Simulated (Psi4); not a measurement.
# C2H3In (SMILES C#[C][InH2]) at MP3/def2-SVPD (core potential)

Aim: the energy difference between two shapes of C2H3In at MP3/def2-SVPD (core potential), from 2 runs. 

The calculation is run with Psi4 1.11.

2 further runs of the same task are left out: 2 set aside as unsound or not needed.

**1. The structure to begin with**

C2H3In: 6 atoms, total charge 0, spin state singlet. As SMILES, `C#[C][InH2]`. The coordinates come from a PBE0-D4/def2-TZVP relaxation.

Bond lengths: C1–C2 1.210 Å, C2–In3 2.097 Å, C1–H4 1.067 Å, In3–H5 1.713 Å, In3–H6 1.713 Å. Angles: C1–C2–In3 180.0°, C2–C1–H4 180.0°, C2–In3–H5 117.0°, C2–In3–H6 117.0°, H5–In3–H6 126.0°.

**2. A single-point energy at MP3/def2-SVPD (core potential)**

run.py reads:

```python
import psi4

psi4.set_memory(1600000000)
psi4.set_num_threads(1)
psi4.set_output_file('c2h3in.out', False)

geom = psi4.geometry("""
0 1
C     -0.35262289    -3.64339197     0.02853486
C     -0.13303672    -1.36702788     0.01114938
In     0.24925488     2.57739746    -0.02003110
H     -0.54613085    -5.64952522     0.04403062
H      1.27273054     3.93346493    -2.77562973
H     -0.49019496     4.14889371     2.71175699
units au
symmetry c1
no_reorient
no_com
""")

options = {'basis': 'def2-SVPD', 'scf_type': 'pk', 'num_frozen_docc': 6, 'mp_type': 'conv'}
psi4.set_options(options)

energy_value, wavefunction = psi4.energy('mp3', molecule=geom, return_wfn=True)
print(f'total energy {energy_value:.8f} hartree = {energy_value * 27.211386:.5f} eV')
```

The run is started by

```bash
$ python run.py
```

c2h3in.out:

```text
[...]
    !!!  WARNING: ECP capability is in beta. Please check occupations closely.  !!!
[...]
  Running in c1 symmetry.
[...]
  Nuclear repulsion =   91.358346432264852
[...]
  Multiplicity = 1
[...]
  Nalpha       = 18
  Nbeta        = 18
[...]
    Number of basis functions: 96
[...]
   @RHF iter   1:  -266.42672482368363   -1.57673e+00   4.63272e-03 DIIS/ADIIS
[...]
   @RHF iter  11:  -266.53847451907166   -6.70752e-11   9.56211e-09 DIIS
[...]
    Orbital Energies [Eh]
    ---------------------
    Doubly Occupied:
       1A    -11.234170     2A    -11.216908     3A     -5.398252
       4A     -3.659637     5A     -3.651088     6A     -3.649728
       7A     -1.050824     8A     -1.041406     9A     -1.040942
      10A     -1.038681    11A     -1.036126    12A     -0.991854
      13A     -0.719879    14A     -0.596200    15A     -0.461011
      16A     -0.429393    17A     -0.395169    18A     -0.384315
[...]
  @RHF Final Energy:  -266.53847451907166
   => Energetics <=
    Nuclear Repulsion Energy =             91.3583464322648524
    One-Electron Energy =                -619.8024778596334272
    Two-Electron Energy =                 261.9056569082969190
    Total Energy =                       -266.5384745190716558
[...]
 Multipole Moments:
 ------------------------------------------------------------------------------------
     Multipole            Electronic (a.u.)      Nuclear  (a.u.)        Total (a.u.)
 ------------------------------------------------------------------------------------
 L = 1.  Multiply by 2.5417464519 to convert [e a0] to [Debye]
 Dipole X            :         -2.5478977            2.5567996            0.0089019
 Dipole Y            :        -26.4051051           26.4956610            0.0905558
 Dipole Z            :          0.2018334           -0.2023898           -0.0005563
 Magnitude           :                                                    0.0909940
[...]
	SCS-MP2 Total Energy (a.u.)        :  -266.89447127835564
	SOS-MP2 Total Energy (a.u.)        :  -266.89300265170721
[...]
	SOS-PI-MP2 Total Energy (a.u.)     :  -266.92027404652532
[...]
	MP2 Total Energy (a.u.)            :  -266.89740853165250
[...]
	SCS-MP3 Total Energy (a.u.)        :  -266.89920027346676
[...]
	MP3 Total Energy (a.u.)            :  -266.91632451209693
[...]
```

On the terminal:

```text
total energy -266.91632451 hartree = -7263.16314 eV
```

Wall time 12 s (1 thread of Intel Xeon Platinum 8488C (Sapphire Rapids), shared host); peak memory 0.74 GiB.

**3. The distorted shape, same level**

input.json reads:

```json
{
  "schema_name": "qcschema_input",
  "schema_version": 1,
  "molecule": {
    "schema_name": "qcschema_molecule",
    "schema_version": 2,
    "symbols": ["C", "C", "In", "H", "H", "H"],
    "geometry": [-0.28875771, -3.65076001, -0.0691224, -0.00713372, -1.34895643, -0.01382146, 0.36182964, 2.53714252, -0.03245227, -0.49563548, -5.64937971, 0.15846676, 1.23894413, 3.88877669, -2.85548011, -0.61430839, 3.9701653, 2.68693544],
    "molecular_charge": 0,
    "molecular_multiplicity": 1,
    "fix_symmetry": "c1",
    "fix_com": true,
    "fix_orientation": true
  },
  "driver": "energy",
  "model": {
    "method": "mp3",
    "basis": "def2-SVPD"
  },
  "keywords": {
    "reference": "rhf",
    "scf_type": "pk",
    "num_frozen_docc": 6,
    "mp_type": "conv"
  }
}
```

The run is started by

```bash
$ psi4 --qcschema input.json -n 1 --memory 1600MB
```

stdout:

```text
[...]
    !!!  WARNING: ECP capability is in beta. Please check occupations closely.  !!!
[...]
  Running in c1 symmetry.
[...]
  Nuclear repulsion =   91.752051099451094
[...]
  Multiplicity = 1
[...]
  Nalpha       = 18
  Nbeta        = 18
[...]
    Number of basis functions: 96
[...]
   @RHF iter   1:  -266.41833710745402   -1.56630e+00   4.72380e-03 DIIS/ADIIS
[...]
   @RHF iter  12:  -266.53474370428984   -3.35376e-12   4.16553e-09 DIIS
[...]
    Orbital Energies [Eh]
    ---------------------
    Doubly Occupied:
       1A    -11.240085     2A    -11.220594     3A     -5.397499
       4A     -3.658734     5A     -3.650633     6A     -3.648819
       7A     -1.051333     8A     -1.041996     9A     -1.040062
      10A     -1.037882    11A     -1.034844    12A     -0.987530
      13A     -0.720715    14A     -0.599436    15A     -0.458692
      16A     -0.431028    17A     -0.392126    18A     -0.381426
[...]
  @RHF Final Energy:  -266.53474370428984
   => Energetics <=
    Nuclear Repulsion Energy =             91.7520510994510943
    One-Electron Energy =                -620.5867150827482419
    Two-Electron Energy =                 262.2999202790072673
    Total Energy =                       -266.5347437042898378
[...]
 Multipole Moments:
 ------------------------------------------------------------------------------------
     Multipole            Electronic (a.u.)      Nuclear  (a.u.)        Total (a.u.)
 ------------------------------------------------------------------------------------
 L = 1.  Multiply by 2.5417464519 to convert [e a0] to [Debye]
 Dipole X            :         -5.8324845            5.9520741            0.1195896
 Dipole Y            :        -25.3984550           25.4912566            0.0928016
 Dipole Z            :          1.2689478           -1.1892387            0.0797091
 Magnitude           :                                                    0.1710770
[...]
	SCS-MP2 Total Energy (a.u.)        :  -266.89340965286732
	SOS-MP2 Total Energy (a.u.)        :  -266.89182616473215
[...]
	SOS-PI-MP2 Total Energy (a.u.)     :  -266.91929404630463
[...]
	MP2 Total Energy (a.u.)            :  -266.89657662913760
[...]
	SCS-MP3 Total Energy (a.u.)        :  -266.89790964724284
[...]
	MP3 Total Energy (a.u.)            :  -266.91457660663980
[...]
```

The result, in JSON:

```text
{
 "driver": "energy",
 "model": {
  "method": "mp3",
  "basis": "def2-SVPD"
 },
 "success": true,
 "return_result": -266.9145766066398,
 "properties": {
  "calcinfo_nbasis": 96,
  "calcinfo_nmo": 96,
  "calcinfo_nalpha": 18,
  "calcinfo_nbeta": 18,
  "calcinfo_natom": 6,
  "nuclear_repulsion_energy": 91.7520510994511,
  "return_energy": -266.9145766066398,
  "scf_one_electron_energy": -620.5867150827482,
  "scf_two_electron_energy": 262.29992027900727,
  "scf_dipole_moment": [0.11958964724043852, 0.09280155268698209, 0.07970907942204764],
  "scf_total_energy": -266.53474370428984,
  "scf_iterations": 12,
  "mp2_same_spin_correlation_energy": -0.08715410912291877,
  "mp2_opposite_spin_correlation_energy": -0.27467881572485175,
  "mp2_singles_energy": 0.0,
  "mp2_doubles_energy": -0.3618329248477705,
  "mp2_correlation_energy": -0.36183292484776075,
  "mp2_total_energy": -266.8965766291376
 }
}
```

It took 11 s on 1 thread of Intel Xeon Platinum 8488C (Sapphire Rapids), shared host; peak memory 0.74 GiB.

**4. What came out**

Level: MP3/def2-SVPD (core potential), 6 core orbitals frozen.

| quantity | value |
| --- | --- |
| first shape: total energy | -266.91632 Eh |
| first shape: HOMO energy (Hartree–Fock orbitals) | -10.46 eV |
| first shape: LUMO energy (Hartree–Fock orbitals) | 0.60 eV |
| first shape: HOMO–LUMO gap (Hartree–Fock orbitals) | 11.06 eV |
| first shape: correlation energy (6 core orbitals frozen) | -377.8 mEh |
| distorted shape: total energy | -266.91458 Eh |
| distorted shape: HOMO energy (Hartree–Fock orbitals) | -10.38 eV |
| distorted shape: LUMO energy (Hartree–Fock orbitals) | 0.58 eV |
| distorted shape: HOMO–LUMO gap (Hartree–Fock orbitals) | 10.96 eV |
| distorted shape: correlation energy (6 core orbitals frozen) | -379.8 mEh |
| energy change with the atoms displaced | 0.048 eV |

With the atoms displaced the energy rises by 0.05 eV (1.1 kcal/mol). The first shape isn't relaxed at this level, so the change isn't measured from a minimum.
